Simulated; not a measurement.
# Monolayer SiCCl2 (chair type, a generated structure): what a tunnelling microscope would see, part 2 of 3

Aim: relax monolayer SiCCl2 (chair type, a generated structure), then simulate its STM images at several biases.

DFT PBE+D3(BJ), scalar-relativistic, plane waves, PAW. The steps go on from the part before.

**4. Relaxing the atoms**

Input file input.yaml:

```yaml
crystal:
  lattice:
    - [3.2496785431, 0.0, 0.0]
    - [-1.6248392716, 2.8143041725, 0.0]
    - [0.0, 0.0, 21.4194565486]
  atoms:
    - { symbol: C, position: [0.3333333333, 0.6666666667, 0.5176873288] }
    - { symbol: Si, position: [0.6666666667, 0.3333333333, 0.4921277754] }
    - { symbol: Cl, position: [0.3333333333, 0.6666666667, 0.603164535] }
    - { symbol: Cl, position: [0.6666666667, 0.3333333333, 0.396835465] }
basis:
  ecutwfc: 420.0
  fft_grid_basis: typed
kpoints:
  mp_grid: { grid: [9, 9, 1] }
hamiltonian:
  xc: pbe
  dispersion: d3bj
  pseudopotentials: { kind: paw }
scf:
  occupations: { method: gaussian, width: 0.05 }
output:
  forces: true
  eigenvalues: true
efield:
  axis: 3
  dipole_correction: true
  ramp_width: 0.04
relax:
  adjacent_minimum: "off"
  f_tol: 0.04
  max_steps: 40
```

Command:

```bash
dft run input.yaml --threads 1 --pin off --max-ram 2211MiB --backend cpu --events-out ev --progress --plain --runs-dir out
```

What it wrote:

```text
Warning: RAYON_NUM_THREADS=1 ignored (pool sized by the plan → 1); use --threads N
Engine: dft, aarch64-unknown-linux-gnu
Pseudopotentials: kind: paw
Pseudopotential: C, paw, valence charge 4, recommended cutoff 420 eV (normal), C.paw
Pseudopotential: Si, paw, valence charge 4, recommended cutoff 420 eV (normal), Si.paw
Pseudopotential: Cl, paw, valence charge 7, recommended cutoff 420 eV (normal), Cl.paw
Functional definition: PBE
  parameter kappa = 0.804
  parameter beta = 0.06672455060314922
  exchange = pbe_x(kappa = kappa, mu = beta*pi^2/3)
  correlation = pbe_c(beta = beta)
Crystal: 4 atoms, lattice volume = 195.893 Å³
Basis set: ecut = 420 eV, 3899 PW (Γ), exchange–correlation on 48×48×288 points (8 copies of the dense FFT grid, shifted against one another)
Bands: 15, of which v1, the nominal top of the filled ones, is band 11 counted from 1 (10 counted from 0)
Symmetry: 6 space group operations
Space group: P3m1 (ITA 156), of the structure as read, at distance tolerance 5.8e-5 Å
k-points: 12 of 81 (time reversal used)
Non-local potential: C, projectors of the file, l = 0: 2, l = 1: 2, l = 2: 1
Non-local potential: Si, projectors of the file, l = 0: 2, l = 1: 2, l = 2: 2
Non-local potential: Cl, projectors of the file, l = 0: 2, l = 1: 2, l = 2: 2
PAW form: soft (Blöchl's): semilocal exchange-correlation on the pseudo side does not see the compensation charge
PAW one-centre angular grid: C, 110 points (default); XC on 64 Gauss nodes
PAW one-centre angular grid: Si, 110 points (default); XC on 64 Gauss nodes
PAW one-centre angular grid: Cl, 110 points (default); XC on 64 Gauss nodes
Initial density: superposition of atomic densities (neutral atoms: chi_scale 0, normalization atom), corrected by the library's trained network
Initial wavefunctions: pseudopotential atomic-orbital guess
Functional: x = pbe(κ = 0.804, μ = 0.2195149727645171), c = pbe(β = 0.06672455060314922)
SCF iter   1: F=—  HF=-3047.566732 eV  |F-HF|=—  |Δ(HF+E_count)|=         —  Δρ=2.35e-3  dr2=5.40e-2  ethr=1.77e-3  p=0.025 e·Å  D=2.28e-2 V/Å  ΔV_dip=-0.49 eV  dr2_dipole=1.20e-2  V_vac-E_F(+/−)=4.52/5.00 eV  ⟨swp⟩=9.2  Hψ=1447  notcnv=0
efield: sawtooth ramp at fractional position 0.9800 (placed from the atoms, in the widest stretch of the axis that holds none; the zero of the levels goes with the place), width 0.0400; the density the first Hamiltonian is built on has a dipole p = 0.025 e·Å; the dipole correction subtracts the counter field D = 2.28e-2 V/Å, which shifts the + side's vacuum level by -0.49 eV against the − side's; the planar-averaged density in the ramp window peaks in size at 3.2e-5 e/Å³
preconditioner: auto → none  [insulator: Δε(μ)=2.314 eV  Ē_g=11.433 eV  σ=0.050 eV  W_gap=1.00  n_scr=12 (ndim 8)  ℏωp=12.4 eV  f_vac=0.631  D(μ)=0.00/eV (n_scr^D=0)  ε∞_Penn≈2.2]
SCF iter   2: F=—  HF=-3047.598587 eV  |F-HF|=—  |Δ(HF+E_count)|=   3.19e-2  Δρ=4.30e-3  dr2=2.13e-1  ethr=2.45e-4  p=-0.056 e·Å  D=-5.17e-2 V/Å  ΔV_dip=1.11 eV  dr2_dipole=7.42e-2  V_vac-E_F(+/−)=4.82/3.71 eV  ⟨swp⟩=4.5  Hψ=503  notcnv=0  recentre
SCF iter   3: F=—  HF=-3047.556786 eV  |F-HF|=—  |Δ(HF+E_count)|=   4.18e-2  Δρ=1.14e-3  dr2=5.05e-3  ethr=2.45e-4  p=0.010 e·Å  D=8.90e-3 V/Å  ΔV_dip=-0.19 eV  dr2_dipole=5.76e-4  V_vac-E_F(+/−)=4.46/4.65 eV  ⟨swp⟩=4.4  Hψ=447  notcnv=0
SCF iter   4: F=—  HF=-3047.556783 eV  |F-HF|=—  |Δ(HF+E_count)|=   2.59e-6  Δρ=3.28e-4  dr2=3.03e-4  ethr=2.30e-5  p=0.007 e·Å  D=6.73e-3 V/Å  ΔV_dip=-0.14 eV  dr2_dipole=2.64e-6  V_vac-E_F(+/−)=4.33/4.48 eV  ⟨swp⟩=2.8  Hψ=370  notcnv=0
SCF iter   5: F=—  HF=-3047.556919 eV  |F-HF|=—  |Δ(HF+E_count)|=   1.36e-4  Δρ=1.98e-4  dr2=1.35e-4  ethr=1.38e-6  p=0.009 e·Å  D=7.98e-3 V/Å  ΔV_dip=-0.17 eV  dr2_dipole=7.51e-10  V_vac-E_F(+/−)=4.32/4.50 eV  ⟨swp⟩=2.0  Hψ=282  notcnv=0
SCF iter   6: F=-3047.556943 eV  HF=-3047.556927 eV  |F-HF|=1.51e-5  |Δ(HF+E_count)|=   8.44e-6  Δρ=7.71e-5  dr2=1.05e-5  ethr=1.82e-7  p=0.009 e·Å  D=8.02e-3 V/Å  ΔV_dip=-0.17 eV  dr2_dipole=1.78e-7  V_vac-E_F(+/−)=4.31/4.48 eV  ⟨swp⟩=8.3  Hψ=1085  notcnv=0
SCF 1 converged in 6 iterations: F = -3047.556943 eV  dr2 = 1.05e-5
relax step   1: F+E_penalty+E_count = -3047.55694256 eV  Δ(F+E_penalty+E_count) = +0.000e0 eV  max|allowed force component| = 1.171e-3 eV/Å  Δτ_max = 0.0000 Å  (6 SCF iters, dr2 threshold 4.00e-5 eV, accepted)
Initial density: handed on by an earlier stage of this run
Initial wavefunctions: those handed on with the density
iter 1 solved again at ethr=4.82e-8 eV; its pass at ethr=3.10e-3 eV (dr2=1.06e-5 eV) is discarded
SCF iter   1: F=—  HF=-3047.556881 eV  |F-HF|=—  |Δ(HF+E_count)|=         —  Δρ=7.70e-5  dr2=1.06e-5  ethr=4.82e-8  p=0.009 e·Å  D=8.02e-3 V/Å  ΔV_dip=-0.17 eV  dr2_dipole=1.89e-7  V_vac-E_F(+/−)=4.31/4.48 eV  ⟨swp⟩=1.0  Hψ=648  notcnv=0
efield: sawtooth ramp at fractional position 0.9800 (handed on by an earlier solve), width 0.0400; the density the first Hamiltonian is built on has a dipole p = 0.009 e·Å; the dipole correction subtracts the counter field D = 8.02e-3 V/Å, which shifts the + side's vacuum level by -0.17 eV against the − side's; the planar-averaged density in the ramp window peaks in size at 1.0e-6 e/Å³
preconditioner: auto → none  [insulator: Δε(μ)=2.237 eV  Ē_g=11.436 eV  σ=0.050 eV  W_gap=1.00  n_scr=12 (ndim 8)  ℏωp=12.4 eV  f_vac=0.634  D(μ)=0.00/eV (n_scr^D=0)  ε∞_Penn≈2.2]
SCF iter   2: F=—  HF=-3047.556940 eV  |F-HF|=—  |Δ(HF+E_count)|=   5.93e-5  Δρ=4.74e-5  dr2=6.25e-6  ethr=4.82e-8  p=0.009 e·Å  D=8.31e-3 V/Å  ΔV_dip=-0.18 eV  dr2_dipole=2.14e-7  V_vac-E_F(+/−)=4.31/4.49 eV  ⟨swp⟩=2.5  Hψ=276  notcnv=0
SCF iter   3: F=—  HF=-3047.556943 eV  |F-HF|=—  |Δ(HF+E_count)|=   3.09e-6  Δρ=2.66e-5  dr2=3.22e-6  ethr=2.84e-8  p=0.009 e·Å  D=8.08e-3 V/Å  ΔV_dip=-0.17 eV  dr2_dipole=5.56e-7  V_vac-E_F(+/−)=4.31/4.48 eV  ⟨swp⟩=2.1  Hψ=253  notcnv=0
SCF iter   4: F=—  HF=-3047.556946 eV  |F-HF|=—  |Δ(HF+E_count)|=   2.42e-6  Δρ=1.10e-5  dr2=1.10e-6  ethr=1.46e-8  p=0.009 e·Å  D=8.38e-3 V/Å  ΔV_dip=-0.18 eV  dr2_dipole=2.10e-7  V_vac-E_F(+/−)=4.31/4.49 eV  ⟨swp⟩=2.1  Hψ=233  notcnv=0
iter 5 did not close the SCF: its close was put off until two iterations running show no level that it waits for move by more than its bar (scf_convergence_deferred on its scf_iter line)
SCF iter   5: F=-3047.556946 eV  HF=-3047.556946 eV  |F-HF|=2.08e-7  |Δ(HF+E_count)|=   2.75e-7  Δρ=4.93e-6  dr2=3.25e-8  ethr=4.55e-10  p=0.009 e·Å  D=8.29e-3 V/Å  ΔV_dip=-0.18 eV  dr2_dipole=5.51e-10  V_vac-E_F(+/−)=4.31/4.49 eV  ⟨swp⟩=5.9  Hψ=928  notcnv=0
SCF iter   6: F=-3047.556946 eV  HF=-3047.556946 eV  |F-HF|=1.01e-8  |Δ(HF+E_count)|=   2.06e-7  Δρ=1.05e-6  dr2=1.56e-9  ethr=1.48e-10  p=0.009 e·Å  D=8.31e-3 V/Å  ΔV_dip=-0.18 eV  dr2_dipole=1.82e-15  V_vac-E_F(+/−)=4.31/4.49 eV  ⟨swp⟩=3.6  Hψ=827  notcnv=0
SCF 2 converged in 6 iterations: F = -3047.556946 eV  dr2 = 1.56e-9
relax step   2: F+E_penalty+E_count = -3047.55694604 eV  Δ(F+E_penalty+E_count) = -3.478e-6 eV  max|allowed force component| = 2.937e-3 eV/Å  Δτ_max = 0.0000 Å  (6 SCF iters, accepted)
SCF converged after 6 iterations
Free energy (F): -3047.556946 eV
Harris-Foulkes:  -3047.556946 eV  (|F-HF|=1.01e-8)
Internal energy: -3047.556946 eV  (E = F + TS)
E sigma→0 (E₀):  -3047.556946 eV
Fermi energy:    -0.553085 eV
Dipole field:    D = 0.008313 V/Å  (p = 0.008999 e·Å, saw-weighted, corrected)
Work function:   Φ+ = 4.3070 eV   Φ− = 4.4850 eV
Levels:          The Fermi level and band energies are counted from a zero that moves with the ramp; work functions are not
--- Per-component energies (eV) ---
  E_band       = -185.421129
  E_kinetic    = 453.894078
  E_local      = -8987.916279  (includes V_loc(G=0)·N_el)
  E_nonlocal   = 108.328117
  E_hartree    = 4296.591877
  E_xc         = -317.791145
  E_vxc        = -350.840404  (∫ρ·V_xc dr)
  E_paw        = -1929.895912  (= ΣΔE_a)
  E_vpaw       = -2.062721  (= ΣTr[D̂ρ^β])
  E_aug_tail   = 0.000193  (compensation charges beyond the density's cutoff)
  E_efield     = 0.000037  (sawtooth field / dipole correction)
  E_vefield    = -0.006916  (∫n·V_field dr)
  E_ewald      = 3329.987190
  E_disp       = -0.755103  (pairwise vdW)
  E_smearing   = -0.000000  (= −TS)
  E_closure    = -0.000000  (closes the sum)
  Σ components = -3047.556946   (vs F -3047.556946, Δ=0.00e0)
--- Forces (eV/Å), atoms counted from 1 ---
  atom   1  C      0.00000000     0.00000000     0.00079110
  atom   2  Si     0.00000000    -0.00000000    -0.00293462
  atom   3  Cl     0.00000000    -0.00000000     0.00057874
  atom   4  Cl     0.00000000     0.00000000     0.00157598
  max |Σ_I F_I| component: 1.12e-5 eV/Å
--- Band table (eV; the first three rows and the last of 12) ---
  k-point 0: bands = ["-18.7997", "-17.8394", "-14.3157", "-8.7421", "-6.0507", "-4.5685", "-4.5685", "-2.9347", "-2.9347", "-1.6722", "-1.6722", "0.5653", "1.4949", "3.2938", "3.8800"]
  k-point 1: bands = ["-18.6905", "-17.7544", "-14.1836", "-8.6694", "-6.0596", "-5.3380", "-4.7623", "-3.4066", "-3.0289", "-2.2086", "-1.7816", "0.8812", "1.9628", "3.4062", "3.7417"]
  k-point 2: bands = ["-18.3944", "-17.5276", "-13.8025", "-8.5732", "-6.8056", "-6.1006", "-5.1922", "-4.3723", "-3.3276", "-3.2607", "-2.0350", "1.2028", "2.0362", "3.6837", "4.3947"]
  k-point 11: bands = ["-17.5463", "-16.9031", "-12.1584", "-9.9523", "-8.1986", "-6.9448", "-6.5184", "-5.5318", "-4.9280", "-4.2657", "-4.1720", "2.2917", "3.3658", "3.7956", "5.3932"]
--- Relaxed structure (2 steps of the walk, 2 accepted, 0 SCFs on fresh bases) ---
  F+E_penalty+E_count = -3047.55694604 eV   max|allowed force component| = 2.937e-3 eV/Å
  atoms:
    - { symbol: C, position: [0.3333333333333332, 0.6666666666666666, 0.5176873287999999] }
    - { symbol: Si, position: [0.6666666666666665, 0.3333333333333333, 0.49212777539999997] }
    - { symbol: Cl, position: [0.3333333333333332, 0.6666666666666666, 0.6031645349999999] }
    - { symbol: Cl, position: [0.6666666666666665, 0.3333333333333333, 0.39683546499999994] }
```

Wall time 14 s (1 thread of Arm Neoverse N1, shared host); peak memory 0.36 GiB.

Step by step:

```
step  E - E(step 1) (eV/cell)  largest force component (eV/Å)
   1                   0.0000                          0.0012
   2                   0.0000                          0.0029
```

Step 1 is the start.

Read from this run: gap on the mesh 2.24 eV; dipole along +c 0.009 e·Å per cell.

[end of part 2 of 3]
